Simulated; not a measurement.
# ScInF6: further runs on a relaxed guess, part 2 of 3

Aim: for this structure of ScInF6, compute bands, density of states and charges, tighten the relaxation, compute its phonons and get the carriers' masses.

DFT PBE, scalar-relativistic, plane waves, PAW.

## Step 3: Variant: occupations.method fermi_dirac, occupations.width 0.05

input.yaml reads:

```yaml
crystal:
  lattice:
    - [0.0, 4.1250198071, 4.1250198071]
    - [4.1250198071, 0.0, 4.1250198071]
    - [4.1250198071, 4.1250198071, 0.0]
  atoms:
    - { symbol: Sc, position: [0.5, 0.5, 0.5] }
    - { symbol: In, position: [0.0, 0.0, 0.0] }
    - { symbol: F, position: [0.7457957339, 0.2542042661, 0.2542042661] }
    - { symbol: F, position: [0.2542042661, 0.7457957339, 0.7457957339] }
    - { symbol: F, position: [0.2542042661, 0.7457957339, 0.2542042661] }
    - { symbol: F, position: [0.7457957339, 0.2542042661, 0.7457957339] }
    - { symbol: F, position: [0.2542042661, 0.2542042661, 0.7457957339] }
    - { symbol: F, position: [0.7457957339, 0.7457957339, 0.2542042661] }
basis:
  ecutwfc: 420
kpoints:
  mp_grid: { grid: [6, 6, 6] }
hamiltonian:
  xc: pbe
scf:
  occupations: { method: fermi_dirac, width: 0.05 }
output:
  forces: true
  eigenvalues: true
  stress: true
```

Run with:

```console
> dft run input.yaml --threads 1 --pin off --max-ram 2048MiB --backend cpu --events-out ev --progress --plain --runs-dir out
```

Standard output:

```text
Warning: RAYON_NUM_THREADS=1 ignored (pool sized by the plan → 1); use --threads N
[... 10 set-up lines as earlier in the session ...]
Crystal: 8 atoms, lattice volume = 140.381 Å³
Basis set: ecut = 420 eV, 2733 PW (Γ), exchange–correlation on 80×80×80 points (8 copies of the dense FFT grid, shifted against one another)
Bands: 41, of which v1, the nominal top of the filled ones, is band 33 counted from 1 (32 counted from 0)
[... 2 set-up lines as earlier in the session ...]
k-points: 16 of 216
[... 10 set-up lines as earlier in the session ...]
SCF iter   1: F=—  HF=-12593.054930 eV  |F-HF|=—  |Δ(HF+E_count)|=         —  Δρ=9.96e-4  dr2=7.11e-4  ethr=1.77e-3  ⟨swp⟩=6.2  Hψ=2762  notcnv=0
preconditioner: auto → Resta (q_TF=auto, 2.406 Å⁻¹)  ε∞=3.3  [insulator: Δε(μ)=5.746 eV  Ē_g=16.662 eV  σ=0.050 eV  W_gap=1.00  n_scr=26 (ndim 8)  ℏωp=25.1 eV  f_vac=0.311  D(μ)=0.00/eV (n_scr^D=0)  ε∞_Penn≈3.3]
SCF iter   2: F=—  HF=-12593.055577 eV  |F-HF|=—  |Δ(HF+E_count)|=   6.47e-4  Δρ=5.57e-4  dr2=1.60e-4  ethr=1.08e-6  ⟨swp⟩=2.2  Hψ=1207  notcnv=0  defer=33
SCF iter   3: F=—  HF=-12593.055562 eV  |F-HF|=—  |Δ(HF+E_count)|=   1.51e-5  Δρ=2.47e-4  dr2=5.80e-5  ethr=2.43e-7  ⟨swp⟩=2.1  Hψ=964  notcnv=0  defer=1
automatic band count: iteration 3 solves 38 bands in place of 41: the levels show a gap, and the empty bands left out lie too high to hold charge; the band table lists the bands solved (type scf.n_extra_bands for more)
SCF iter   4: F=—  HF=-12593.055457 eV  |F-HF|=—  |Δ(HF+E_count)|=   1.06e-4  Δρ=3.83e-5  dr2=1.61e-6  ethr=8.79e-8  ⟨swp⟩=2.0  Hψ=891  notcnv=0  defer=1
SCF iter   5: F=—  HF=-12593.055452 eV  |F-HF|=—  |Δ(HF+E_count)|=   4.23e-6  Δρ=1.20e-5  dr2=1.66e-7  ethr=2.44e-9  ⟨swp⟩=3.0  Hψ=1367  notcnv=0  defer=1
SCF iter   6: F=-12593.055452 eV  HF=-12593.055452 eV  |F-HF|=4.86e-9  |Δ(HF+E_count)|=   9.48e-8  Δρ=2.13e-6  dr2=8.56e-9  ethr=1.52e-10  ⟨swp⟩=7.0  Hψ=2300  notcnv=0
SCF 1 converged in 6 iterations: F = -12593.055452 eV  dr2 = 8.56e-9
SCF converged after 6 iterations
Free energy (F): -12593.055452 eV
Harris-Foulkes:  -12593.055452 eV  (|F-HF|=4.86e-9)
Internal energy: -12593.055452 eV  (E = F + TS)
E sigma→0 (E₀):  -12593.055452 eV
Fermi energy:    2.396352 eV
--- Per-component energies (eV) ---
  E_band       = -669.154378
  E_kinetic    = 1743.628693
  E_local      = -7266.215239  (includes V_loc(G=0)·N_el)
  E_nonlocal   = 890.286379
  E_hartree    = 2813.687416
  E_xc         = -795.134296
  E_vxc        = -838.144900  (∫ρ·V_xc dr)
  E_paw        = -6320.710673  (= ΣΔE_a)
  E_vpaw       = -826.090183  (= ΣTr[D̂ρ^β])
  E_aug_tail   = 0.012545  (compensation charges beyond the density's cutoff)
  E_ewald      = -3658.610277
  E_smearing   = -0.000000  (= −TS)
  E_closure    = 0.000000  (closes the sum)
  Σ components = -12593.055452   (vs F -12593.055452, Δ=0.00e0)
--- Forces (eV/Å), atoms counted from 1 ---
  atom   1  Sc     0.00000000    -0.00000000     0.00000000
  atom   2  In    -0.00000000    -0.00000000     0.00000000
  atom   3  F     -0.00288309     0.00000000     0.00000000
  atom   4  F      0.00288309    -0.00000000     0.00000000
  atom   5  F     -0.00000000    -0.00288309    -0.00000000
  atom   6  F      0.00000000     0.00288309     0.00000000
  atom   7  F      0.00000000     0.00000000    -0.00288309
  atom   8  F      0.00000000    -0.00000000     0.00288309
  max |Σ_I F_I| component: 4.92e-18 eV/Å
--- Stress (GPa, compression-positive) ---
        0.030795       0.000000      -0.000000
        0.000000       0.030795      -0.000000
        0.000000      -0.000000       0.030795
  P = ⅓ Tr σ = 0.0308 GPa (0.308 kbar)
--- Band table (eV; the first three rows and the last of 16) ---
  k-point 0: bands = ["-46.7374", "-25.5579", "-25.5579", "-25.5579", "-20.6622", "-20.3599", "-20.3599", "-19.9667", "-19.9667", "-19.9667", "-11.2380", "-11.2380", "-11.2152", "-11.2152", "-11.2152", "-5.0408", "-2.9676", "-2.9676", "-2.9676", "-2.2266", "-2.2266", "-2.2266", "-2.2012", "-2.2012", "-1.1356", "-1.1356", "-1.1356", "-1.0787", "-1.0787", "-1.0787", "-0.5667", "-0.5667", "-0.5667", "5.1815", "6.3327", "6.3327", "6.3327", "8.5200"]
  k-point 1: bands = ["-46.7374", "-25.5591", "-25.5580", "-25.5580", "-20.6221", "-20.3478", "-20.3478", "-20.0098", "-19.9806", "-19.9806", "-11.2272", "-11.2272", "-11.2148", "-11.2146", "-11.2146", "-4.9276", "-3.1486", "-3.1486", "-3.0795", "-2.1931", "-2.1759", "-2.1759", "-2.0083", "-2.0083", "-1.2666", "-1.1523", "-1.1523", "-1.0726", "-1.0726", "-1.0461", "-0.6267", "-0.6267", "-0.6023", "5.4208", "6.3253", "6.3406", "6.3406", "8.3922"]
  k-point 2: bands = ["-46.7373", "-25.5616", "-25.5582", "-25.5582", "-20.5175", "-20.3206", "-20.3206", "-20.1202", "-20.0115", "-20.0115", "-11.2140", "-11.2137", "-11.2137", "-11.2051", "-11.2051", "-4.6381", "-3.3960", "-3.3960", "-3.3640", "-2.1188", "-2.0483", "-2.0483", "-1.7332", "-1.7332", "-1.5252", "-1.2712", "-1.2712", "-0.9779", "-0.9779", "-0.9567", "-0.7734", "-0.7734", "-0.6983", "5.9575", "6.3105", "6.3551", "6.3551", "8.1681"]
  k-point 15: bands = ["-46.7373", "-25.5594", "-25.5589", "-25.5586", "-20.5141", "-20.4561", "-20.3318", "-20.0416", "-19.9742", "-19.9720", "-11.2529", "-11.2175", "-11.2145", "-11.2123", "-11.2113", "-4.8601", "-3.3680", "-2.7937", "-2.7262", "-2.2186", "-2.1684", "-1.9346", "-1.8147", "-1.6363", "-1.4836", "-1.4334", "-1.3518", "-1.1889", "-1.1539", "-1.1324", "-1.0736", "-0.9008", "-0.6654", "5.4953", "6.3492", "6.3885", "6.4200", "8.2813"]
```

Run time: 4.9 s. Hardware: 1 thread of Arm Neoverse V1, shared host; peak memory 0.41 GiB.

```csv
run,ending,energy change,pressure (GPa),gap (eV),force (eV/Å),cycles,time
step 2,converged,0,0.0,5.75,0.00,6,81 s
variant,converged,0.0 meV/atom (σ→0),0.0,5.75,0.00,6,4.9 s
```

The changed input (smearing) leaves the energy the same to the digits printed.

## Step 4: A stricter relaxation, on the response runs' mesh and smearing

input.yaml reads:

```yaml
crystal:
  lattice:
    - [0.0, 4.1250198071, 4.1250198071]
    - [4.1250198071, 0.0, 4.1250198071]
    - [4.1250198071, 4.1250198071, 0.0]
  atoms:
    - { symbol: Sc, position: [0.5, 0.5, 0.5] }
    - { symbol: In, position: [0.0, 0.0, 0.0] }
    - { symbol: F, position: [0.7457957339, 0.2542042661, 0.2542042661] }
    - { symbol: F, position: [0.2542042661, 0.7457957339, 0.7457957339] }
    - { symbol: F, position: [0.2542042661, 0.7457957339, 0.2542042661] }
    - { symbol: F, position: [0.7457957339, 0.2542042661, 0.7457957339] }
    - { symbol: F, position: [0.2542042661, 0.2542042661, 0.7457957339] }
    - { symbol: F, position: [0.7457957339, 0.7457957339, 0.2542042661] }
basis:
  ecutwfc: 420
kpoints:
  mp_grid: { grid: [6, 6, 6] }
hamiltonian:
  xc: pbe
scf:
  occupations: { method: fixed }
output:
  forces: true
  stress: true
  eigenvalues: true
relax:
  adjacent_minimum: "off"
  f_tol: 0.001
  max_steps: 60
  cell: { stress_tol: 0.01 }
```

Run with:

```console
> dft run input.yaml --threads 1 --pin off --max-ram 2048MiB --backend cpu --events-out ev --progress --plain --runs-dir out
```

Standard output:

```text
Warning: RAYON_NUM_THREADS=1 ignored (pool sized by the plan → 1); use --threads N
[... 10 set-up lines as earlier in the session ...]
Crystal: 8 atoms, lattice volume = 140.381 Å³
Basis set: ecut = 420 eV, 2733 PW (Γ), exchange–correlation on 80×80×80 points (8 copies of the dense FFT grid, shifted against one another)
Bands: 41, of which v1, the nominal top of the filled ones, is band 33 counted from 1 (32 counted from 0)
[... 2 set-up lines as earlier in the session ...]
k-points: 16 of 216
[... 10 set-up lines as earlier in the session ...]
SCF iter   1: F=—  HF=-12593.054855 eV  |F-HF|=—  |Δ(HF+E_count)|=         —  Δρ=9.97e-4  dr2=7.16e-4  ethr=1.77e-3  ⟨swp⟩=4.6  Hψ=2350  notcnv=0  defer=64
preconditioner: auto → Resta (q_TF=auto, 2.406 Å⁻¹)  ε∞=3.3  [insulator: Δε(μ)=5.746 eV  Ē_g=16.668 eV  n_scr=26 (ndim 8)  ℏωp=25.1 eV  f_vac=0.311  ε∞_Penn≈3.3]
SCF iter   2: F=—  HF=-12593.055576 eV  |F-HF|=—  |Δ(HF+E_count)|=   7.22e-4  Δρ=5.58e-4  dr2=1.61e-4  ethr=1.09e-6  ⟨swp⟩=2.1  Hψ=1211  notcnv=0  defer=94
SCF iter   3: F=—  HF=-12593.055564 eV  |F-HF|=—  |Δ(HF+E_count)|=   1.26e-5  Δρ=2.47e-4  dr2=5.81e-5  ethr=2.43e-7  ⟨swp⟩=2.1  Hψ=1002  notcnv=0  defer=94
SCF iter   4: F=—  HF=-12593.055457 eV  |F-HF|=—  |Δ(HF+E_count)|=   1.07e-4  Δρ=3.81e-5  dr2=1.62e-6  ethr=8.81e-8  ⟨swp⟩=2.0  Hψ=886  notcnv=0  defer=64
SCF iter   5: F=—  HF=-12593.055452 eV  |F-HF|=—  |Δ(HF+E_count)|=   4.34e-6  Δρ=1.19e-5  dr2=1.66e-7  ethr=2.45e-9  ⟨swp⟩=2.9  Hψ=1340  notcnv=0  defer=64
SCF iter   6: F=-12593.055452 eV  HF=-12593.055452 eV  |F-HF|=2.54e-9  |Δ(HF+E_count)|=   8.45e-8  Δρ=2.18e-6  dr2=7.75e-9  ethr=1.52e-10  ⟨swp⟩=10.8  Hψ=2898  notcnv=0
SCF 1 converged in 6 iterations: F = -12593.055452 eV  dr2 = 7.75e-9
relax step   1: F+E_penalty+E_count = -12593.05545221 eV  Δ(F+E_penalty+E_count) = +0.000e0 eV  max|allowed force component| = 2.884e-3 eV/Å  Δτ_max = 0.0000 Å  P = +0.031 GPa  Ω = 140.381 Å³  (6 SCF iters, dr2 threshold 1.00e-7 eV, accepted)
Crystal: 8 atoms, lattice volume = 140.417 Å³
Initial density: handed on by an earlier stage of this run
Initial wavefunctions: those handed on with the density
iter 1 solved again at ethr=2.41e-9 eV; its pass at ethr=3.10e-3 eV (dr2=1.59e-6 eV) is discarded
SCF iter   1: F=—  HF=-12593.055396 eV  |F-HF|=—  |Δ(HF+E_count)|=         —  Δρ=2.66e-5  dr2=1.57e-6  ethr=2.41e-9  ⟨swp⟩=2.0  Hψ=2460  notcnv=0  defer=36
preconditioner: auto → Resta (q_TF=auto, 2.406 Å⁻¹)  ε∞=3.3  [insulator: Δε(μ)=5.747 eV  Ē_g=16.653 eV  n_scr=26 (ndim 8)  ℏωp=25.1 eV  f_vac=0.313  ε∞_Penn≈3.3]
SCF iter   2: F=—  HF=-12593.055338 eV  |F-HF|=—  |Δ(HF+E_count)|=   5.80e-5  Δρ=1.30e-5  dr2=2.49e-7  ethr=2.38e-9  ⟨swp⟩=2.0  Hψ=1008  notcnv=0  defer=36
SCF iter   3: F=—  HF=-12593.055338 eV  |F-HF|=—  |Δ(HF+E_count)|=   8.84e-8  Δρ=5.72e-6  dr2=5.01e-8  ethr=3.77e-10  ⟨swp⟩=2.0  Hψ=940  notcnv=0  defer=36
SCF iter   4: F=—  HF=-12593.055338 eV  |F-HF|=—  |Δ(HF+E_count)|=   1.71e-8  Δρ=2.06e-6  dr2=9.19e-9  ethr=7.59e-11  ⟨swp⟩=2.9  Hψ=1198  notcnv=0  defer=36
SCF iter   5: F=-12593.055338 eV  HF=-12593.055338 eV  |F-HF|=8.73e-10  |Δ(HF+E_count)|=   4.91e-9  Δρ=6.36e-7  dr2=6.42e-10  ethr=3.59e-12  ⟨swp⟩=6.4  Hψ=2700  notcnv=0
SCF 2 converged in 5 iterations: F = -12593.055338 eV  dr2 = 6.42e-10
relax step   2: F+E_penalty+E_count = -12593.05533803 eV  Δ(F+E_penalty+E_count) = +1.142e-4 eV  max|allowed force component| = 1.180e-3 eV/Å  Δτ_max = 0.0001 Å  P = +0.007 GPa  Ω = 140.417 Å³  energy of the carried Pulay correction = -1.192e-4 eV  (5 SCF iters, dr2 threshold 2.37e-9 eV, accepted)
Crystal: 8 atoms, lattice volume = 140.427 Å³
iter 1 solved again at ethr=3.09e-10 eV; its pass at ethr=3.10e-3 eV (dr2=2.04e-7 eV) is discarded
SCF iter   1: F=—  HF=-12593.055362 eV  |F-HF|=—  |Δ(HF+E_count)|=         —  Δρ=1.23e-5  dr2=2.81e-7  ethr=3.09e-10  ⟨swp⟩=2.0  Hψ=2460  notcnv=0
preconditioner: auto → Resta (q_TF=auto, 2.406 Å⁻¹)  ε∞=3.3  [insulator: Δε(μ)=5.746 eV  Ē_g=16.651 eV  n_scr=26 (ndim 8)  ℏωp=25.1 eV  f_vac=0.313  ε∞_Penn≈3.3]
SCF iter   2: F=—  HF=-12593.055304 eV  |F-HF|=—  |Δ(HF+E_count)|=   5.76e-5  Δρ=6.21e-6  dr2=3.21e-8  ethr=3.09e-10  ⟨swp⟩=2.0  Hψ=1075  notcnv=0
SCF iter   3: F=—  HF=-12593.055304 eV  |F-HF|=—  |Δ(HF+E_count)|=   9.27e-9  Δρ=2.64e-6  dr2=8.87e-9  ethr=4.86e-11  ⟨swp⟩=2.0  Hψ=875  notcnv=0
SCF iter   4: F=—  HF=-12593.055304 eV  |F-HF|=—  |Δ(HF+E_count)|=   3.38e-9  Δρ=8.17e-7  dr2=1.67e-9  ethr=1.34e-11  ⟨swp⟩=2.5  Hψ=910  notcnv=0
SCF iter   5: F=—  HF=-12593.055304 eV  |F-HF|=—  |Δ(HF+E_count)|=   1.06e-9  Δρ=3.22e-7  dr2=1.32e-10  ethr=2.53e-12  ⟨swp⟩=2.5  Hψ=1027  notcnv=0
SCF iter   6: F=-12593.055304 eV  HF=-12593.055304 eV  |F-HF|=2.36e-11  |Δ(HF+E_count)|=  1.62e-10  Δρ=6.53e-8  dr2=7.43e-12  ethr=1.00e-12  ⟨swp⟩=6.0  Hψ=2597  notcnv=0
SCF 3 converged in 6 iterations: F = -12593.055304 eV  dr2 = 7.43e-12
relax step   3: F+E_penalty+E_count = -12593.05530405 eV  Δ(F+E_penalty+E_count) = +3.398e-5 eV  max|allowed force component| = 3.976e-6 eV/Å  Δτ_max = 0.0000 Å  P = -0.000 GPa  Ω = 140.427 Å³  energy of the carried Pulay correction = -1.536e-4 eV  (6 SCF iters, dr2 threshold 8.71e-11 eV, accepted)
Initial wavefunctions: pseudopotential atomic-orbital guess (no wavefunctions were taken with the density)
iter 1 solved again at ethr=4.13e-9 eV; its pass at ethr=3.10e-3 eV (dr2=2.72e-6 eV) is discarded
SCF iter   1: F=—  HF=-12593.055582 eV  |F-HF|=—  |Δ(HF+E_count)|=         —  Δρ=6.56e-6  dr2=1.98e-8  ethr=4.13e-9  ⟨swp⟩=3.1  Hψ=4231  notcnv=0  defer=93
preconditioner: auto → Resta (q_TF=auto, 2.406 Å⁻¹)  ε∞=3.3  [insulator: Δε(μ)=5.746 eV  Ē_g=16.657 eV  n_scr=26 (ndim 8)  ℏωp=25.1 eV  f_vac=0.313  ε∞_Penn≈3.3]
SCF iter   2: F=—  HF=-12593.055525 eV  |F-HF|=—  |Δ(HF+E_count)|=   5.75e-5  Δρ=3.39e-6  dr2=9.33e-9  ethr=3.00e-11  ⟨swp⟩=3.1  Hψ=1308  notcnv=0  defer=93
SCF iter   3: F=—  HF=-12593.055525 eV  |F-HF|=—  |Δ(HF+E_count)|=  1.91e-10  Δρ=2.09e-6  dr2=2.07e-9  ethr=1.41e-11  ⟨swp⟩=2.1  Hψ=723  notcnv=0  defer=93
SCF iter   4: F=—  HF=-12593.055525 eV  |F-HF|=—  |Δ(HF+E_count)|=   1.38e-9  Δρ=5.72e-7  dr2=2.64e-10  ethr=3.14e-12  ⟨swp⟩=2.0  Hψ=1021  notcnv=0  defer=93
SCF iter   5: F=—  HF=-12593.055525 eV  |F-HF|=—  |Δ(HF+E_count)|=  5.64e-11  Δρ=1.36e-7  dr2=1.76e-11  ethr=1.00e-12  ⟨swp⟩=2.0  Hψ=847  notcnv=0  defer=93
SCF iter   6: F=-12593.055525 eV  HF=-12593.055525 eV  |F-HF|=3.64e-12  |Δ(HF+E_count)|=  1.82e-12  Δρ=5.55e-8  dr2=2.42e-12  ethr=1.00e-12  ⟨swp⟩=11.8  Hψ=3425  notcnv=0
SCF 4 converged in 6 iterations: F = -12593.055525 eV  dr2 = 2.42e-12
relax step   4: F+E_penalty+E_count = -12593.05552479 eV  Δ(F+E_penalty+E_count) = -2.207e-4 eV  max|allowed force component| = 2.143e-8 eV/Å  Δτ_max = 0.0000 Å  P = +0.002 GPa  Ω = 140.427 Å³  stress off target by 2.29e-3 GPa  SCF on the basis re-selected at this cell (its energy is not comparable with the rows above)  (6 SCF iters)
basis re-selected at this cell: Δ(F+E_penalty+E_count) = -2.207e-4 eV, ΔP = +0.002 GPa vs the last step (what re-selecting the basis moved, of the pressure what is left beyond the Pulay correction that the steps carried, after the strain that the cell walked since its last selection, with what the two solves' SCF thresholds leave and, on support functions, any second-order correction that the steps lacked; it is no measure of the basis error at this ecutwfc). This SCF's stress stands 2.29e-3 GPa from its target on what of the cell is left free (relax.cell.stress_tol is 1.00e-2 GPa) and its largest allowed force component is 2.14e-8 eV/Å (relax.f_tol is 1.00e-3 eV/Å): within both
SCF converged after 6 iterations
Free energy (F): -12593.055525 eV
Harris-Foulkes:  -12593.055525 eV  (|F-HF|=3.64e-12)
Internal energy: -12593.055525 eV  (E = F + TS)
E sigma→0 (E₀):  -12593.055525 eV
Fermi energy:    -0.569092 eV
--- Per-component energies (eV) ---
  E_band       = -669.328155
  E_kinetic    = 1743.589627
  E_local      = -7266.803404  (includes V_loc(G=0)·N_el)
  E_nonlocal   = 890.279955
  E_hartree    = 2813.903759
  E_xc         = -795.125412
  E_vxc        = -838.132613  (∫ρ·V_xc dr)
  E_paw        = -6320.703552  (= ΣΔE_a)
  E_vpaw       = -826.081804  (= ΣTr[D̂ρ^β])
  E_aug_tail   = 0.012544  (compensation charges beyond the density's cutoff)
  E_ewald      = -3658.209041
  E_smearing   = -0.000000  (= −TS)
  E_closure    = 0.000000  (closes the sum)
  Σ components = -12593.055525   (vs F -12593.055525, Δ=0.00e0)
--- Forces (eV/Å), atoms counted from 1 ---
  atom   1  Sc    -0.00000000    -0.00000000     0.00000000
  atom   2  In    -0.00000000     0.00000000    -0.00000000
  atom   3  F      0.00000002    -0.00000000    -0.00000000
  atom   4  F     -0.00000002     0.00000000    -0.00000000
  atom   5  F     -0.00000000     0.00000002     0.00000000
  atom   6  F     -0.00000000    -0.00000002    -0.00000000
  atom   7  F     -0.00000000    -0.00000000     0.00000002
  atom   8  F      0.00000000    -0.00000000    -0.00000002
  max |Σ_I F_I| component: 4.34e-18 eV/Å
--- Stress (GPa, compression-positive) ---
        0.002295      -0.000000      -0.000000
       -0.000000       0.002295      -0.000000
       -0.000000      -0.000000       0.002295
  P = ⅓ Tr σ = 0.0023 GPa (0.023 kbar)
--- Band table (eV; the first three rows and the last of 16) ---
  k-point 0: bands = ["-46.7432", "-25.5628", "-25.5628", "-25.5628", "-20.6639", "-20.3617", "-20.3617", "-19.9694", "-19.9694", "-19.9694", "-11.2410", "-11.2410", "-11.2183", "-11.2183", "-11.2183", "-5.0426", "-2.9698", "-2.9698", "-2.9698", "-2.2281", "-2.2281", "-2.2281", "-2.2033", "-2.2033", "-1.1378", "-1.1378", "-1.1378", "-1.0808", "-1.0808", "-1.0808", "-0.5691", "-0.5691", "-0.5691", "5.1773", "6.3268", "6.3268", "6.3268", "8.5122", "8.5122", "9.5028", "11.2510"]
  k-point 1: bands = ["-46.7432", "-25.5641", "-25.5629", "-25.5629", "-20.6238", "-20.3497", "-20.3497", "-20.0124", "-19.9833", "-19.9833", "-11.2302", "-11.2302", "-11.2179", "-11.2177", "-11.2177", "-4.9295", "-3.1506", "-3.1506", "-3.0817", "-2.1946", "-2.1774", "-2.1774", "-2.0106", "-2.0106", "-1.2688", "-1.1544", "-1.1544", "-1.0748", "-1.0748", "-1.0483", "-0.6291", "-0.6291", "-0.6047", "5.4166", "6.3195", "6.3348", "6.3348", "8.3846", "8.3846", "9.3703", "11.0000"]
  k-point 2: bands = ["-46.7432", "-25.5665", "-25.5631", "-25.5631", "-20.5193", "-20.3225", "-20.3225", "-20.1227", "-20.0142", "-20.0142", "-11.2171", "-11.2168", "-11.2168", "-11.2082", "-11.2082", "-4.6402", "-3.3977", "-3.3977", "-3.3660", "-2.1203", "-2.0498", "-2.0498", "-1.7356", "-1.7356", "-1.5272", "-1.2734", "-1.2734", "-0.9802", "-0.9802", "-0.9589", "-0.7757", "-0.7757", "-0.7007", "5.9532", "6.3047", "6.3492", "6.3492", "8.1608", "8.1608", "9.0165", "10.5638"]
  k-point 15: bands = ["-46.7432", "-25.5644", "-25.5638", "-25.5635", "-20.5159", "-20.4579", "-20.3337", "-20.0442", "-19.9769", "-19.9747", "-11.2559", "-11.2205", "-11.2176", "-11.2154", "-11.2144", "-4.8618", "-3.3698", "-2.7961", "-2.7286", "-2.2211", "-2.1700", "-1.9363", "-1.8171", "-1.6379", "-1.4855", "-1.4354", "-1.3538", "-1.1910", "-1.1561", "-1.1345", "-1.0760", "-0.9031", "-0.6678", "5.4906", "6.3434", "6.3825", "6.4141", "8.2739", "9.2460", "9.4743", "10.0297"]
--- Relaxed structure (3 steps of the walk, 3 accepted, 1 SCFs on fresh bases) ---
  F+E_penalty+E_count = -12593.05552479 eV   max|allowed force component| = 2.143e-8 eV/Å   (the final SCF, on the basis selected at the relaxed cell)
  cell:  # Å, volume = 140.4272 Å³
    - [1.082766556990313e-34, 4.125473124524194, 4.125473124524194]
    - [4.125473124524194, 1.146458707401508e-34, 4.125473124524194]
    - [4.125473124524194, 4.125473124524194, 7.006136545231437e-35]
  atoms:
    - { symbol: Sc, position: [0.5, 0.5, 0.5] }
    - { symbol: In, position: [-5.133508363986425e-22, -5.133508363986421e-22, 5.133508363986415e-22] }
    - { symbol: F, position: [0.7458092193657924, 0.2541907806342077, 0.25419078063420764] }
    - { symbol: F, position: [0.25419078063420775, 0.7458092193657923, 0.7458092193657921] }
    - { symbol: F, position: [0.2541907806342077, 0.7458092193657924, 0.25419078063420764] }
    - { symbol: F, position: [0.7458092193657923, 0.25419078063420775, 0.7458092193657921] }
    - { symbol: F, position: [0.2541907806342077, 0.2541907806342077, 0.7458092193657924] }
    - { symbol: F, position: [0.7458092193657923, 0.7458092193657923, 0.25419078063420775] }
```

It took 23 s on 1 thread of Arm Neoverse V1, shared host; peak memory 0.43 GiB.

Step by step:

```
step  energy from step 1 (eV/cell)  largest force component (eV/Å)  pressure (GPa)  volume (Å³)
   1                        0.0000                          0.0029            0.03       140.38
   2                        0.0001                          0.0012            0.01       140.42
   3                        0.0001                          0.0000            0.00       140.43
   4                       -0.0001                          0.0000            0.00       140.43
```

Step 1 is the start. Step 4 repeats the geometry before it on a plane-wave basis chosen anew for that cell, so its energy need not be comparable with the rows above.

Lengths and angles in the start's conventional setting:

|  | before | after | change |
| --- | --- | --- | --- |
| a (Å) | 8.250 | 8.251 | 0.0 % |
| b (Å) | 8.250 | 8.251 | 0.0 % |
| c (Å) | 8.250 | 8.251 | 0.0 % |
| volume (Å³/atom) | 17.55 | 17.55 | 0.0 % |
| shortest distance (Å) | 2.028 | 2.028 | 0.0 % |
| space group (0.01 Å) | Fm-3m | Fm-3m | same |

Forces and stress were held to the start's 48 operations: a distortion of lower symmetry was not tested.

(Continued in part 3 of 3.)
